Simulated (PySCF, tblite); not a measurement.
**C₆H₁₁Se radical: geometry, infrared bands and EPR parameters**

Wanted: the infrared bands and EPR parameters of C₆H₁₁Se radical (`[CH2][C@]1(C)CCC[Se]1`), by calculation.

The runs use tblite 0.8.0 and PySCF 2.14.0, with density-fitted response routines of our own; the level of theory stands in each step. All values are computed, except where a source is named. Atoms count from 0, in the outputs and in this text.

### 1 The starting structure

18 atoms, charge 0, multiplicity 2; geometry from: force field or distance geometry start.

Bonds of the start (Å): C0–C1 1.54, C1–C2 1.50, C1–C3 1.49, C3–C4 1.47, C4–C5 1.52, C5–Se6 1.97, Se6–C1 1.95, C0–H7 1.12, C0–H8 1.12, C2–H9 1.11, C2–H10 1.11, C2–H11 1.11, C3–H12 1.12, C3–H13 1.13, C4–H14 1.13, C4–H15 1.11, C5–H16 1.11, C5–H17 1.09.

### 2 Optimising the geometry with GFN2-xTB

The job: settings as JSON, then the geometry in Å.

```
{"job": {"kind": "relax", "xc": "GFN2-xTB", "basis": "xTB"}, "charge": 0, "multiplicity": 2}
C      0.922600     0.315500     1.785800
C      0.724700     0.178700     0.268700
C      2.061700     0.119100    -0.410100
C     -0.186200    -0.963400    -0.009600
C     -1.312300    -0.569400    -0.873600
C     -1.984300     0.668800    -0.306700
Se    -0.337100     1.746500    -0.211800
H     -0.084300     0.102800     2.233000
H      1.088000     1.412100     1.939100
H      2.555100     1.117000    -0.469300
H      1.995000    -0.384200    -1.400800
H      2.723000    -0.501200     0.231800
H     -0.552600    -1.456100     0.926100
H      0.420100    -1.728800    -0.569100
H     -0.939500    -0.254700    -1.887500
H     -2.041900    -1.386600    -1.021100
H     -2.330700     0.483100     0.728900
H     -2.730000     1.107000    -0.965600
```

On the command line:

```bash
> OMP_NUM_THREADS=1 python probes_run.py task.json out
```

The driver reads the jobs from task.json and runs them one after another.

The log of the run:

```text
step      E/eV     max force
  0    -585.42606    3.435
  1    -585.87378    2.119
  2    -586.11963    1.223
  3    -586.34783    1.148
  4    -586.61832    1.052
  5    -586.68380    1.008
  6    -586.76925    0.833
  7    -586.91185    0.772
  8    -586.98229    0.750
  9    -587.07584    0.527
 10    -587.11345    0.464
 11    -587.14505    0.531
 12    -587.17368    0.391
 13    -587.19146    0.323
 14    -587.19884    0.194
 15    -587.20450    0.194
 16    -587.20988    0.218
 17    -587.21510    0.198
 18    -587.21954    0.180
 19    -587.22301    0.140
 20    -587.22577    0.109
 21    -587.22865    0.137
 22    -587.23209    0.160
 23    -587.23571    0.167
 24    -587.23872    0.123
 25    -587.24090    0.100
 26    -587.24274    0.110
 27    -587.24469    0.111
 28    -587.24699    0.132
 29    -587.24992    0.151
 30    -587.25378    0.193
 31    -587.25858    0.185
 32    -587.26354    0.167
 33    -587.26737    0.123
 34    -587.26976    0.093
 35    -587.27132    0.091
 36    -587.27245    0.083
 37    -587.27327    0.074
 38    -587.27391    0.060
 39    -587.27453    0.057
 40    -587.27527    0.090
 41    -587.27623    0.113
 42    -587.27740    0.101
 43    -587.27874    0.090
 44    -587.28023    0.095
 45    -587.28175    0.096
 46    -587.28316    0.102
 47    -587.28438    0.071
 48    -587.28539    0.081
 49    -587.28626    0.078
 50    -587.28703    0.085
 51    -587.28763    0.075
 52    -587.28810    0.042
 53    -587.28856    0.049
 54    -587.28909    0.057
 55    -587.28966    0.081
 56    -587.29023    0.067
 57    -587.29077    0.051
 58    -587.29117    0.043
 59    -587.29149    0.046
 60    -587.29185    0.044
 61    -587.29219    0.039
 62    -587.29242    0.029
 63    -587.29255    0.021
 64    -587.29264    0.023
 65    -587.29272    0.022
 66    -587.29282    0.023
 67    -587.29293    0.020
 68    -587.29301    0.022
 69    -587.29309    0.022
 70    -587.29317    0.019
 71    -587.29327    0.023
 72    -587.29337    0.026
 73    -587.29351    0.032
 74    -587.29374    0.045
 75    -587.29410    0.057
 76    -587.29456    0.060
 77    -587.29506    0.047
 78    -587.29550    0.059
 79    -587.29590    0.064
 80    -587.29624    0.060
 81    -587.29660    0.041
 82    -587.29690    0.042
 83    -587.29708    0.047
 84    -587.29734    0.032
 85    -587.29751    0.028
 86    -587.29769    0.034
 87    -587.29789    0.041
 88    -587.29811    0.038
 89    -587.29830    0.035
 90    -587.29842    0.044
 91    -587.29854    0.027
 92    -587.29865    0.024
 93    -587.29874    0.017
 94    -587.29879    0.016
 95    -587.29881    0.015
 96    -587.29884    0.013
 97    -587.29888    0.013
 98    -587.29892    0.014
 99    -587.29897    0.016
100    -587.29902    0.018
101    -587.29909    0.019
102    -587.29920    0.018
103    -587.29931    0.016
104    -587.29938    0.015
105    -587.29941    0.016
106    -587.29943    0.013
107    -587.29946    0.009
```

Relaxation path: (not every step is listed)

| step | energy from step 0 (eV) | largest force (eV/Å) |
| --- | --- | --- |
| 0 | 0.0000 | 3.4353 |
| 1 | -0.4477 | 2.1193 |
| 2 | -0.6936 | 1.2229 |
| 3 | -0.9218 | 1.1481 |
| 4 | -1.1923 | 1.0522 |
| 5 | -1.2577 | 1.0081 |
| 6 | -1.3432 | 0.8332 |
| 7 | -1.4858 | 0.7719 |
| 8 | -1.5562 | 0.7496 |
| 17 | -1.7890 | 0.1982 |
| 26 | -1.8167 | 0.1096 |
| 35 | -1.8453 | 0.0907 |
| 44 | -1.8542 | 0.0946 |
| 53 | -1.8625 | 0.0489 |
| 62 | -1.8664 | 0.0291 |
| 71 | -1.8672 | 0.0229 |
| 80 | -1.8702 | 0.0597 |
| 89 | -1.8722 | 0.0349 |
| 98 | -1.8729 | 0.0136 |
| 102 | -1.8731 | 0.0181 |
| 103 | -1.8732 | 0.0156 |
| 104 | -1.8733 | 0.0153 |
| 105 | -1.8733 | 0.0156 |
| 106 | -1.8734 | 0.0135 |
| 107 | -1.8734 | 0.0088 |

Close pairs (by a distance rule), those that changed most:

| bond | before (Å) | after (Å) | change (Å) |
| --- | --- | --- | --- |
| C1–Se6 | 1.954 | 3.066 | +1.112 |
| C0–C1 | 1.536 | 1.338 | -0.198 |
| C3–C4 | 1.473 | 1.537 | +0.064 |
| C0–H7 | 1.122 | 1.078 | -0.044 |
| C0–H8 | 1.120 | 1.077 | -0.042 |
| C3–H13 | 1.125 | 1.092 | -0.033 |
| C4–H14 | 1.125 | 1.092 | -0.033 |
| C2–H9 | 1.115 | 1.086 | -0.028 |

The next job starts from the end point, and lists it.

### 3 Vibrational analysis with GFN2-xTB

The job: settings as JSON, then the geometry in Å.

```
{"job": {"kind": "ir", "xc": "GFN2-xTB", "basis": "xTB"}, "charge": 0, "multiplicity": 2}
C      0.708878     0.644253     1.579102
C      0.883246    -0.131347     0.503057
C      2.073104    -0.000127    -0.387800
C     -0.149962    -1.134945     0.090610
C     -1.143615    -0.522099    -0.909325
C     -1.946649     0.619857    -0.312671
Se    -0.924416     2.281020    -0.054314
H     -0.121165     0.505514     2.252357
H      1.438815     1.382734     1.866574
H      2.677987     0.858714    -0.110865
H      1.762508     0.108059    -1.426035
H      2.686287    -0.899813    -0.319550
H     -0.705014    -1.486551     0.962628
H      0.331531    -1.992236    -0.384331
H     -0.606467    -0.167963    -1.791546
H     -1.838939    -1.302539    -1.231446
H     -2.377974     0.341175     0.650132
H     -2.756913     0.902614    -0.988233
```

The log of the run:

```text
mode    cm-1     km/mol
  1      62.7      2.17
  2      88.2     10.33
  3     105.8      0.94
  4     118.0      0.20
  5     191.3      0.41
  6     261.2      0.44
  7     366.9      1.60
  8     399.0      0.87
  9     427.5      1.01
 10     534.7     10.10
 11     544.3      8.11
 12     725.2      1.18
 13     793.8      3.69
 14     817.3      5.21
 15     892.9     21.13
 16     904.1     10.68
 17     938.9      1.73
 18     967.6      0.84
 19    1001.3      2.85
 20    1022.3      5.20
 21    1032.3      2.12
 22    1085.1      0.65
 23    1117.6      4.42
 24    1160.0      6.94
 25    1207.5      6.11
 26    1242.5     17.33
 27    1281.5     14.29
 28    1315.0      6.70
 29    1339.4      2.18
 30    1391.5      7.03
 31    1407.2     21.86
 32    1421.7      1.44
 33    1464.6      1.81
 34    1470.9      8.65
 35    1475.6      5.52
 36    1483.9      4.94
 37    1652.1    147.05
 38    2948.8     22.79
 39    2952.2     25.94
 40    2962.2     22.27
 41    2973.1     12.66
 42    2981.5     23.79
 43    2986.9     56.49
 44    2991.4     32.49
 45    3018.2     17.65
 46    3054.6     16.72
 47    3092.8      6.09
 48    3121.3     22.54
```

The strongest bands and the atoms that carry them (share of the mass-weighted mode):

| cm⁻¹ | km/mol | atoms |
| --- | --- | --- |
| 1652 | 147.1 | C1 54 %, C0 36 % |
| 2949 | 22.8 | H15 55 %, H17 34 % |
| 2952 | 25.9 | H17 34 %, H15 27 %, H16 25 % |
| 2962 | 22.3 | H16 65 %, H17 25 % |
| 2982 | 23.8 | H13 47 %, H12 26 %, H14 17 % |
| 2987 | 56.5 | H14 52 %, H12 37 % |
| 2991 | 32.5 | H11 84 % |
| 3121 | 22.5 | H8 56 %, H7 34 % |

The optimised geometry no longer has the bonds of the starting formula, so what follows describes that rearranged structure.

### 4 g tensor and hyperfine couplings: B3LYP/def2-TZVP-core+pcH-1

Settings changed since step 3:

```diff
@@ -1,2 +1,2 @@
-{"job": {"kind": "ir", "xc": "GFN2-xTB", "basis": "xTB"}, "charge": 0, "multiplicity": 2}
+{"job": {"kind": "epr", "basis": "pcH-1"}, "charge": 0, "multiplicity": 2}
 C      0.708878     0.644253     1.579102
```

With the program's defaults for keys left out, this is: UKS B3LYP, def2-TZVP-core on Se, pcH-1 on C H, non-relativistic, mean-field spin-orbit, GIAO.

The log of the run:

```text
UKS, coarse grid
  cycle   1  E = -2636.76914596  |g| = 1.46e+00
  cycle   2  E = -2636.77084640  |g| = 5.92e-01
  cycle   3  E = -2636.80126412  |g| = 3.53e-01
  cycle   4  E = -2636.84304099  |g| = 8.71e-02
  cycle   5  E = -2636.84755059  |g| = 1.94e-02
  cycle   6  E = -2636.84771843  |g| = 6.64e-03
  cycle   7  E = -2636.84774112  |g| = 2.87e-03
  cycle   8  E = -2636.84774659  |g| = 9.45e-04
UKS, final grid
  cycle   1  E = -2636.84774849  |g| = 1.09e-03
  cycle   2  E = -2636.84774768  |g| = 1.74e-03
  cycle   3  E = -2636.84774923  |g| = 2.31e-04
  cycle   4  E = -2636.84774927  |g| = 1.11e-04
  cycle   5  E = -2636.84774931  |g| = 6.63e-05
  cycle   6  E = -2636.84774932  |g| = 2.67e-05
E = -2636.84774932 Eh   <S^2> = 0.7546 (exact 0.7500)
g shifts (ppm)      1          2          3
  rmc          -240       -240       -240
  gc            -32         68         68
  oz_so         684      56739     383766
  total         442      56587     383653
hyperfine (MHz)  atom isotope    a_iso     a_fc   dipolar eigenvalues
    0   13C      20.12      20.77     -4.21     -2.62      6.82
    1   13C      16.81      16.68    -15.73    -15.19     30.92
    2   13C      -4.81      -4.81     -0.65     -0.11      0.76
    3   13C      -5.95      -5.92     -1.02      0.12      0.90
    4   13C       1.88       1.47     -2.87     -1.49      4.36
    5   13C      -8.77     -10.41     -2.20     -1.38      3.58
    6  77Se     137.55      24.89   -374.40   -366.33    740.73
    7    1H       3.97       4.11     -4.27     -1.60      5.87
    8    1H       2.34       2.67     -4.40     -1.65      6.05
    9    1H       0.34       0.41     -2.10     -0.80      2.90
   10    1H      12.71      12.72     -1.90     -0.99      2.89
   11    1H      14.51      14.52     -1.52     -1.06      2.59
   12    1H       2.36       2.36     -1.86     -0.67      2.53
   13    1H      12.77      12.77     -1.53     -0.97      2.50
   14    1H      -0.77      -1.05     -1.76     -1.11      2.87
   15    1H      -3.23      -3.40     -2.11     -0.78      2.90
   16    1H       9.09       8.46     -3.07     -1.48      4.55
   17    1H      59.16      58.74     -4.56     -1.26      5.82
```

Run time: 4.7 min. Hardware: 1 thread of Arm Neoverse V2, shared host; peak memory 1.5 GiB.

Principal g values 2.00276, 2.05891, 2.38597; g(iso) = 2.14921, against 2.00232 for a free electron.

Hyperfine couplings, nucleus by nucleus at this fixed geometry (no averaging over rotations):

| nuclei | isotope | a(iso) (MHz) | a(iso) (G, at g = 2.0023) | largest dipolar term (MHz) |
| --- | --- | --- | --- | --- |
| Se6 | 77Se | 137.6 | 49.1 | 740.7 |
| H17 | 1H | 59.2 | 21.1 | 5.8 |
| C0 | 13C | 20.1 | 7.2 | 6.8 |
| C1 | 13C | 16.8 | 6.0 | 30.9 |
| H11 | 1H | 14.5 | 5.2 | 2.6 |
| H13 | 1H | 12.8 | 4.6 | 2.5 |
| H10 | 1H | 12.7 | 4.5 | 2.9 |
| H16 | 1H | 9.1 | 3.2 | 4.6 |
| C5 | 13C | -8.8 | -3.1 | 3.6 |
| C3 | 13C | -6.0 | -2.1 | -1.0 |
| C2 | 13C | -4.8 | -1.7 | 0.8 |
| H7 | 1H | 4.0 | 1.4 | 5.9 |
| H15 | 1H | -3.2 | -1.2 | 2.9 |
| H12 | 1H | 2.4 | 0.8 | 2.5 |

Mulliken spin populations:

C0 -0.01; C1 0.16; C2 -0.01; C3 -0.01; C4 0.02; C5 -0.03; Se6 0.85; H7 0.00; H8 0.00; H9 0.00; H10 0.01; H11 0.01; H12 0.00; H13 0.01; H14 0.00; H15 0.00; H16 0.00; H17 0.02

Orbitals, density, ELF and potential are computed afterwards from the orbital file.

ELF in a plane through or near 6 of the atoms.

Ten even steps from '0' (0.00) to '9' (1.00):
```
0000000000000000000000000000
0000000000000000000000000000
0000000000000000000000000000
0000000155200000000000000000
0000002799721100000000000000
0000004899966620000000000000
0000001599823730004885100000
0000000024535510059998200000
0000000003788500059997100000
0000000015381520136753000000
0000013447736867655200000000
0000179985545669736510000000
0000499996102467669984000000
0000399995004631279999200000
0000059971003510059998100000
0000000000000100003531000000
0000000000000000000000000000
0000000000000000000000000000
0000000000000000000000000000
0000000000000000000000000000
```
The map spans 11.0 Å across and 9.4 Å up, centred on the molecule. Atoms in the plane (x, y in Å): C0 (-1.0, 1.5), C1 (-1.0, 0.2), H8 (-1.8, 2.1), H11 (-2.6, -1.2), H15 (2.0, -1.5), H16 (2.2, 1.0).

On the surface of density 0.002 e/bohr³ the electrostatic potential runs from -1.18 V near Se6 to 0.83 V near H13.

The spin density lies nearest to Se6 71 %; C1 12 %.

### 5 Results

| quantity | value |
| --- | --- |
| strongest single infrared mode (GFN2-xTB) | 1652 cm⁻¹, 147 km/mol |
| zero-point energy (GFN2-xTB) | 95.5 kcal/mol |
| g(iso) (B3LYP) | 2.14921 |
| ⟨S²⟩ | 0.755 (exact 0.75) |
| largest a(iso) | 77Se on Se6, 137.6 MHz |
| surface potential, least and greatest | -1.18 V and 0.83 V |

The optimisation took 107 steps and gained 1.873 eV; among the close pairs (by a distance rule), C1–Se6 changed most, from 1.954 to 3.066 Å. All 48 modes are real, so the xTB geometry is a minimum. The strongest single mode, at 1652 cm⁻¹, moves mainly C1 and C0. Unscaled tight-binding wavenumbers are off by several per cent, some by more. Its intensities can rank the bands wrongly. The structure rearranged or came apart on optimisation; the results belong to the end geometry, not to the formula as drawn. Most of the unpaired spin sits on Se6 (0.85 e). The isotropic g lies 146.9 ppt above the free-electron value. The hyperfine terms hold no scalar relativity, which the heavier nuclei need.
